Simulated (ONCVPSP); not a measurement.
# An ONCV potential for As, from input to tests

Aim: build the potential from the settings below, then test how well it stands in for the atom: other configurations, scattering, ghost states and the plane-wave cutoff that it needs.

The numbers are computed with ONCVPSP 4.0.1.1 (patched build) (PBE, scalar-relativistic, spin-unpolarised reference atom).

## (1) The design

The settings as typed:

| Quantity | Value |
| --- | --- |
| element | arsenic (As, Z = 33) |
| type | optimised norm-conserving Vanderbilt (ONCV) |
| frozen core | [Ar] 3d10 |
| valence charge | 5 |
| reference configuration | 4s2 4p3 |
| partial waves | 4s: rc 1.40 bohr, ncon 5, nbas 9, qcut 4.3 1/bohr, 2 projectors, debl 2.6 Ha; 4p: rc 1.72 bohr, ncon 4, nbas 8, qcut 3.8 1/bohr, 2 projectors, debl 0.5 Ha; d scattering state at 0.31 Ha: rc 1.72 bohr, ncon 4, nbas 7, qcut 5.6 1/bohr, 1 projector |
| local potential | polynomial inside 1.26 bohr (lpopt 2, dvloc0 0 Ha) |
| core correction | Teter function fitted to the true core (icmod 2), fcfact 0.6 |

The nodes and maxima of the atom's own shells, from an earlier all-electron run, set the scale for the radii.

All-electron outer shells of the reference configuration (PBE, scalar-relativistic, ld1.x):

```
shell  level (eV)  outermost node (bohr)  outermost maximum (bohr)
   3p     -133.68                   0.22                      0.52
   3d      -40.65                      –                      0.47
   4s      -14.49                   0.73                      1.61
   4p       -5.19                   0.78                      2.00
```

## (2) Generation

Input file As.dat:

```
# ATOM AND REFERENCE CONFIGURATION
# atsym  z   nc   nv     iexc    psfile
  As 33.00    6    2        4      upf
#
#   n    l    f
    1    0    2.00
    2    0    2.00
    2    1    6.00
    3    0    2.00
    3    1    6.00
    3    2   10.00
    4    0    2.00
    4    1    3.00
#
# PSEUDOPOTENTIAL AND OPTIMIZATION
# lmax
    2
#
#   l,   rc,      ep,       ncon, nbas, qcut
    0    1.40    0.00    5    9    4.30
    1    1.72    0.00    4    8    3.80
    2    1.72    0.31    4    7    5.60
#
# LOCAL POTENTIAL
# lloc, lpopt,  rc(5),   dvloc0
    4    2    1.26    0.00
#
# VANDERBILT-KLEINMAN-BYLANDER PROJECTORs
# l, nproj, debl
    0    2    2.60
    1    2    0.50
    2    1    2.10
#
# MODEL CORE CHARGE
# icmod, fcfact, rcfact
    2    0.60    0.90
#
# LOG DERIVATIVE ANALYSIS
# epsh1, epsh2, depsh
   -2.00    5.00    0.02
#
# OUTPUT GRID
# rlmax, drl
    6.00    0.01
#
# TEST CONFIGURATIONS
# ncnf
    4
# nvcnf
#   n    l    f
    2
    4    0    2.00
    4    1    2.00
#
    2
    4    0    2.00
    4    1    1.00
#
    2
    4    0    2.00
    4    1    0.00
#
    2
    4    0    1.00
    4    1    4.00
#
```

Launch:

```console
$ oncvpsp.x < As.dat > As.out
```

The output, As.out (without the consistency checks and plot data):

```text
ONCVPSP  (Optimized Norm-Conservinng Vanderbilt PSeudopotential)
scalar-relativistic version 4.0.1.1, modified

#   n    l    f        energy (Ha)
    1    0    2.00    -4.3068475E+02
    2    0    2.00    -5.4637418E+01
    2    1    6.00    -4.7908348E+01
    3    0    2.00    -6.9936029E+00
    3    1    6.00    -4.9125576E+00
    3    2   10.00    -1.4936966E+00
    4    0    2.00    -5.3265325E-01
    4    1    3.00    -1.9091332E-01

Reference configufation results
  iterations    23
  all-electron total energy (Ha)   -2.26080651D+03

Begin loop to  construct optimized pseudo wave functions
and semi-local pseudopoentials for all angular momenta

   Wellstate for l =  0  n =  6
     eigenvalue =   2.0673
     asymptotic potential =   2.5673
     half-point radius =  3.6926

Calculating optimized projector #   1

 for l=   0

    Fraction of norm inside rc  0.229481
    Optimizing pswf for qcut=   4.29 a_B^-1,  ecut=   9.21 Ha
    Residual kinetic energy error=  3.10D-03 Ha

    Energy error per electron        Cutoff
         Ha          eV             Ha
         0.01000     0.27211        6.72
         0.00100     0.02721       57.81
         0.00010     0.00272      110.70
         0.00001     0.00027      124.69

Calculating optimized projector #   2

 for l=   0

    Fraction of norm inside rc  0.083573
    Optimizing pswf for qcut=   4.29 a_B^-1,  ecut=   9.21 Ha
    Residual kinetic energy error=  1.92D-02 Ha

    Energy error per electron        Cutoff
         Ha          eV             Ha
         0.01000     0.27211       10.47
         0.00100     0.02721       15.06
         0.00010     0.00272       51.33
         0.00001     0.00027      144.54

   Wellstate for l =  1  n =  5
     eigenvalue =   0.3091
     asymptotic potential =   0.8091
     half-point radius =  6.5553

Calculating optimized projector #   1

 for l=   1

    Fraction of norm inside rc  0.220603
    Optimizing pswf for qcut=   3.79 a_B^-1,  ecut=   7.20 Ha
    Residual kinetic energy error=  1.48D-03 Ha

    Energy error per electron        Cutoff
         Ha          eV             Ha
         0.01000     0.27211        2.45
         0.00100     0.02721        8.22
         0.00010     0.00272       46.64
         0.00001     0.00027       66.40

Calculating optimized projector #   2

 for l=   1

    Fraction of norm inside rc  0.101403
    Optimizing pswf for qcut=   3.79 a_B^-1,  ecut=   7.20 Ha
    Residual kinetic energy error=  1.11D-03 Ha

    Energy error per electron        Cutoff
         Ha          eV             Ha
         0.01000     0.27211        2.41
         0.00100     0.02721        7.40
         0.00010     0.00272       51.85
         0.00001     0.00027       89.55

   Wellstate for l =  2  n =  4
     eigenvalue =   0.3100
     asymptotic potential =   0.8100
     half-point radius =  4.6708

Calculating optimized projector #   1

 for l=   2

    Fraction of norm inside rc  0.073442
    Optimizing pswf for qcut=   5.59 a_B^-1,  ecut=  15.64 Ha
    Residual kinetic energy error=  2.95D-03 Ha

    Energy error per electron        Cutoff
         Ha          eV             Ha
         0.01000     0.27211       10.87
         0.00100     0.02721       31.50
         0.00010     0.00272       56.95
         0.00001     0.00027       78.06

Construct Vanderbilt / Kleinmman-Bylander projectors

B matrix Hermiticity error, ll=   0
   1   2   -1.6247E-04

  Orthonormal projector coefficients -1.3473E+01  3.8889E+00

B matrix Hermiticity error, ll=   1
   1   2    1.7081E-05

  Orthonormal projector coefficients  1.2765E+01  2.0764E+00

Model core correction analysis
  based on d2Exc/dn_idn_j

d2excae - all-electron derivatives

   -3.124703D-02   -2.436467D-02
   -2.436428D-02   -2.496708D-02

d2excps - pseudofunction derivatives with no core correction

   -3.926737D-02   -2.765589D-02
   -2.765850D-02   -2.613929D-02

rms 2nd derivative error    4.673975E-03

amplitude prefactor, scale prefactor
   15.5583    1.1180

d2excps - pseudofunction derivatives with core correction

   -3.256608D-02   -2.523376D-02
   -2.523411D-02   -2.557173D-02

rms 2nd derivative error    9.509785E-04

Pseudoatom total energy   -6.225576

Diagnostic tests using Vanderbilt-Kleinman-Bylander pseudopotentials
  1 or more projectors used as specified by nproj input data

   l    rcore       rmatch      e in        delta e   norm test  slope test

   0   1.4053846   1.4480552  -0.5326533  -0.0000009   1.0000628   1.0000434
run_diag: lschvkbbe ERROR   2   1   0  60  2.06734676E+00  1.81061208E+00
   0   1.4053846   1.4480552   2.0673468  -0.2567347   0.1410966   0.1755463

   1   1.7223704   1.7746653  -0.1909133   0.0000010   1.0000272   1.0000143
   1   1.7223704   1.7746653   0.3090867   0.0000054   1.0001171   1.0001171

   2   1.7223704   1.7746653   0.3100000   0.0000125   1.0000030   1.0000030

 Testing for bound ghosts
   n   l    E NL Schr. Eq   E Basis Diag.   E Cutoff

       0                       -7.224667    175.30  WARNING - GHOST(-)
   1   0       -0.532654       -0.515025    175.30

   2   1       -0.190912       -0.170787    101.28

 Testing for highly-localized positive-energy ghosts
       l    <radius>/rc     E Basis Diag.   E Cutoff

Test configuration 0

   n   l     f        eae           eps        diff
   1   0  2.0000 -430.68474654
   2   0  2.0000  -54.63741766
   2   1  6.0000  -47.90834793
   3   0  2.0000   -6.99360286
   3   1  6.0000   -4.91255763
   3   2 10.0000   -1.49369658
   4   0  2.0000   -0.53265325   -0.53265413   -8.75D-07
   4   1  3.0000   -0.19091332   -0.19091227    1.04D-06

    Total energies and differences
      AE_ref= -2.26080651D+03  AE_tst= -2.26080651D+03  dif=  0.00D+00
      PS_ref= -6.22557585D+00  PS_tst= -6.22557585D+00  dif= -1.07D-14
      PSP excitation error=  1.07D-14

Test configuration 1

   n   l     f        eae           eps        diff
   1   0  2.0000 -431.04793338
   2   0  2.0000  -54.99773572
   2   1  6.0000  -48.26903610
   3   0  2.0000   -7.35274464
   3   1  6.0000   -5.27167127
   3   2 10.0000   -1.85213267
   4   0  2.0000   -0.85830378   -0.85856472   -2.61D-04
   4   1  2.0000   -0.49022998   -0.49021501    1.50D-05

    Total energies and differences
      AE_ref= -2.26080651D+03  AE_tst= -2.26047028D+03  dif=  3.36D-01
      PS_ref= -6.22557585D+00  PS_tst= -5.88931521D+00  dif=  3.36D-01
      PSP excitation error= -3.24D-05

Test configuration 2

   n   l     f        eae           eps        diff
   1   0  2.0000 -431.48242963
   2   0  2.0000  -55.42607330
   2   1  6.0000  -48.69813149
   3   0  2.0000   -7.77848885
   3   1  6.0000   -5.69728781
   3   2 10.0000   -2.27619489
   4   0  2.0000   -1.22918273   -1.23030638   -1.12D-03
   4   1  1.0000   -0.83306953   -0.83330702   -2.37D-04

    Total energies and differences
      AE_ref= -2.26080651D+03  AE_tst= -2.25981179D+03  dif=  9.95D-01
      PS_ref= -6.22557585D+00  PS_tst= -5.23066124D+00  dif=  9.95D-01
      PSP excitation error= -1.98D-04

Test configuration 3

   n   l     f        eae           eps        diff
   1   0  2.0000 -431.97662462
   2   0  2.0000  -55.91023323
   2   1  6.0000  -49.18349980
   3   0  2.0000   -8.25834629
   3   1  6.0000   -6.17686237
   3   2 10.0000   -2.75313011
   4   0  2.0000   -1.63281311   -1.63617023   -3.36D-03

    Total energies and differences
      AE_ref= -2.26080651D+03  AE_tst= -2.25879371D+03  dif=  2.01D+00
      PS_ref= -6.22557585D+00  PS_tst= -4.21168046D+00  dif=  2.01D+00
      PSP excitation error= -1.10D-03

Test configuration 4

   n   l     f        eae           eps        diff
   1   0  2.0000 -430.74810593
   2   0  2.0000  -54.69860503
   2   1  6.0000  -47.96944350
   3   0  2.0000   -7.05614089
   3   1  6.0000   -4.97483366
   3   2 10.0000   -1.55439446
   4   0  1.0000   -0.56486363   -0.56548165   -6.18D-04
   4   1  4.0000   -0.21454709   -0.21468491   -1.38D-04

    Total energies and differences
      AE_ref= -2.26080651D+03  AE_tst= -2.26046043D+03  dif=  3.46D-01
      PS_ref= -6.22557585D+00  PS_tst= -5.87922477D+00  dif=  3.46D-01
      PSP excitation error= -2.72D-04
```

Run time: 2.4 s. Hardware: 1 thread of Intel Xeon 6975P-C, shared host.

All-electron and pseudo partial waves u(r) = r·R(r), from the program's wave files:

| r (bohr) | 4s AE | 4s PS | 4p AE | 4p PS |
| --- | --- | --- | --- | --- |
| 0.086 | 0.1313 | 0.0107 | 0.1620 | 0.0031 |
| 0.172 | 0.1939 | 0.0273 | 0.0929 | 0.0120 |
| 0.258 | -0.0568 | 0.0506 | -0.0890 | 0.0261 |
| 0.344 | -0.2826 | 0.0779 | -0.2262 | 0.0448 |
| 0.430 | -0.3743 | 0.1092 | -0.2796 | 0.0682 |
| 0.516 | -0.3429 | 0.1493 | -0.2612 | 0.0968 |
| 0.602 | -0.2328 | 0.2018 | -0.1960 | 0.1307 |
| 0.688 | -0.0835 | 0.2637 | -0.1053 | 0.1693 |
| 0.774 | 0.0767 | 0.3274 | -0.0043 | 0.2110 |
| 0.860 | 0.2306 | 0.3892 | 0.0974 | 0.2545 |
| 0.946 | 0.3687 | 0.4520 | 0.1939 | 0.2990 |
| 1.032 | 0.4866 | 0.5203 | 0.2821 | 0.3448 |
| 1.118 | 0.5833 | 0.5925 | 0.3604 | 0.3922 |
| 1.204 | 0.6593 | 0.6607 | 0.4284 | 0.4408 |
| 1.290 | 0.7165 | 0.7165 | 0.4863 | 0.4891 |
| 1.376 | 0.7569 | 0.7568 | 0.5347 | 0.5342 |
| 1.462 | 0.7827 | 0.7826 | 0.5743 | 0.5736 |
| 1.548 | 0.7960 | 0.7959 | 0.6058 | 0.6056 |
| 1.634 | 0.7989 | 0.7988 | 0.6301 | 0.6301 |
| 1.720 | 0.7931 | 0.7930 | 0.6478 | 0.6478 |
| 1.806 | 0.7802 | 0.7801 | 0.6597 | 0.6597 |
| 1.892 | 0.7616 | 0.7615 | 0.6665 | 0.6665 |
| 1.978 | 0.7386 | 0.7386 | 0.6689 | 0.6688 |
| 2.064 | 0.7124 | 0.7123 | 0.6673 | 0.6673 |
| 2.150 | 0.6837 | 0.6836 | 0.6625 | 0.6625 |
| 2.236 | 0.6534 | 0.6533 | 0.6549 | 0.6549 |

Densities times 4π (e/bohr³); a dash where the program caps the true core:

| r (bohr) | pseudo valence | true core | model core |
| --- | --- | --- | --- |
| 0.086 | 0.03455 | – | 16.54 |
| 0.258 | 0.1075 | – | 15.25 |
| 0.430 | 0.2043 | – | 12.97 |
| 0.602 | 0.3663 | – | 10.13 |
| 0.774 | 0.5809 | – | 7.237 |
| 0.946 | 0.7563 | 10.95 | 4.702 |
| 1.118 | 0.9308 | 4.095 | 2.751 |
| 1.290 | 1.048 | 1.591 | 1.43 |
| 1.462 | 1.035 | 0.6467 | 0.6465 |
| 1.634 | 0.9241 | 0.274 | 0.2455 |
| 1.806 | 0.7735 | 0.1202 | 0.07343 |
| 1.978 | 0.6219 | 0.05421 | 0.01504 |
| 2.150 | 0.4871 | 0.02497 | 0.001298 |

## (3) The configuration tests of the same run

Excitation and ionisation energies from 4s2 4p3, with the error of the potential.

```csv
valence configuration,charge,ΔE all-electron (eV),error AE − PS (meV)
4s2 4p2,+1,9.149,-0.9
4s2 4p1,+2,27.068,-5.4
4s2 4p0,+3,54.771,-30
4s1 4p4,0,9.417,-7.4
```

## (4) Scattering by logarithmic derivatives

Taken from the files of the generation run. The phase is arctan(r·R′/R) of the radial function R, unwrapped, with energies in Ha. A pole is an energy at which the radial function vanishes at the test radius. The pseudo phase is shifted by a multiple of π to meet the all-electron one at the reference energy. Levels narrower than the energy grid can be missing from the poles. The last column is the largest difference on the grid between −0.5 and +0.5 Ha.

| channel | radius (bohr) | reference (Ha) | poles AE | poles PS | window around the reference with phases within 0.05 rad (Ha) | largest difference near zero (rad) |
| --- | --- | --- | --- | --- | --- | --- |
| s | 1.42 | -0.53 | 4.47 | 4.47 | the whole range | 0.000 |
| p | 1.74 | -0.19 | 2.61 | 2.54 | below 3.7 | 0.000 |
| d | 1.74 | 0.31 | -1.41, 4.06 | 2.74 | -0.5 to 0.7 | 0.036 |

Phases (rad) along the scan:

| E (Ha) | d AE | d PS | p AE | p PS |
| --- | --- | --- | --- | --- |
| -1.98 | 1.051 | -1.897 | 1.068 | 1.066 |
| -1.62 | -0.074 | -1.928 | 0.963 | 0.961 |
| -1.26 | -1.756 | -1.968 | 0.794 | 0.793 |
| -0.90 | -1.926 | -2.021 | 0.502 | 0.502 |
| -0.54 | -2.048 | -2.099 | 0.014 | 0.014 |
| -0.18 | -2.199 | -2.222 | -0.549 | -0.549 |
| 0.18 | -2.433 | -2.436 | -0.939 | -0.939 |
| 0.54 | -2.836 | -2.850 | -1.163 | -1.163 |
| 0.90 | -3.412 | -3.514 | -1.298 | -1.298 |
| 1.26 | -3.904 | -4.064 | -1.388 | -1.388 |
| 1.62 | -4.196 | -4.359 | -1.452 | -1.453 |
| 1.98 | -4.365 | -4.522 | -1.502 | -1.504 |
| 2.34 | -4.472 | -4.627 | -1.544 | -1.548 |
| 2.70 | -4.547 | -4.704 | -1.580 | -1.588 |
| 3.06 | -4.603 | -4.768 | -1.614 | -1.629 |
| 3.42 | -4.647 | -4.827 | -1.648 | -1.675 |
| 3.78 | -4.685 | -4.888 | -1.684 | -1.737 |
| 4.14 | -4.720 | -4.958 | -1.725 | -1.840 |
| 4.50 | -4.753 | -5.048 | -1.775 | -2.091 |
| 4.86 | -4.787 | -5.176 | -1.842 | -3.173 |

## (5) Plane-wave cutoff and ghosts

From the same output: the cutoffs (Ha) at which the residual kinetic energy of the hardest occupied pseudo-wave falls to 1 and 0.1 mHa per electron are 58 Ha and 111 Ha.

The program's own ghost test: GHOST(-) flagged for s at -196.6 eV; no localised positive-energy state flagged.

Cutoff (Ha) at which the first wave of each channel reaches a given error (Ha per electron):

| error | s | p | d |
| --- | --- | --- | --- |
| 1.0e-02 | 6.7 | 2.4 | 10.9 |
| 3.2e-03 | 9.6 | 4.2 | 15.5 |
| 1.0e-03 | 57.8 | 8.2 | 31.5 |
| 3.2e-04 | 99.4 | 18.2 | 51.5 |
| 1.0e-04 | 110.7 | 46.6 | 56.9 |
| 3.2e-05 | 118.4 | 60.9 | 62.4 |
| 1.0e-05 | 124.7 | 66.4 | 78.1 |

## (6) What came out

```
                                                quantity                 value
  cutoffs for 1 and 0.1 mHa per electron, occupied waves      58 Ha and 111 Ha
                                            bound ghosts       s at -196.59 eV
                                          GHOST(+) flags    none at low energy
                            largest test error (AE − PS)  -30 meV, for 4s2 4p0
largest phase difference near zero energy, channels read             0.036 rad
 rms error of d²Exc/dn², without and with the model core     4.67 and 0.95 mHa
```

What this shows: A bound ghost (s) makes it unfit for use: electrons can fall into a state that the atom doesn't have. Close by lies the frozen 3s level (-190.3 eV). By total energies transferability is fair: the largest error is 30 meV on 54.8 eV, for 4s2 4p0. That test lies far up in energy; among those under 40 eV, nearer to bonding, the largest error is 7.4 meV. The potential is hard: the looser tolerance needs 58 Ha. At the looser tolerance the 4s wave is the slowest; 4p needs 8 Ha. Of the channels read, d scatters worst near zero energy, by up to 0.04 rad (at the energies tabulated).
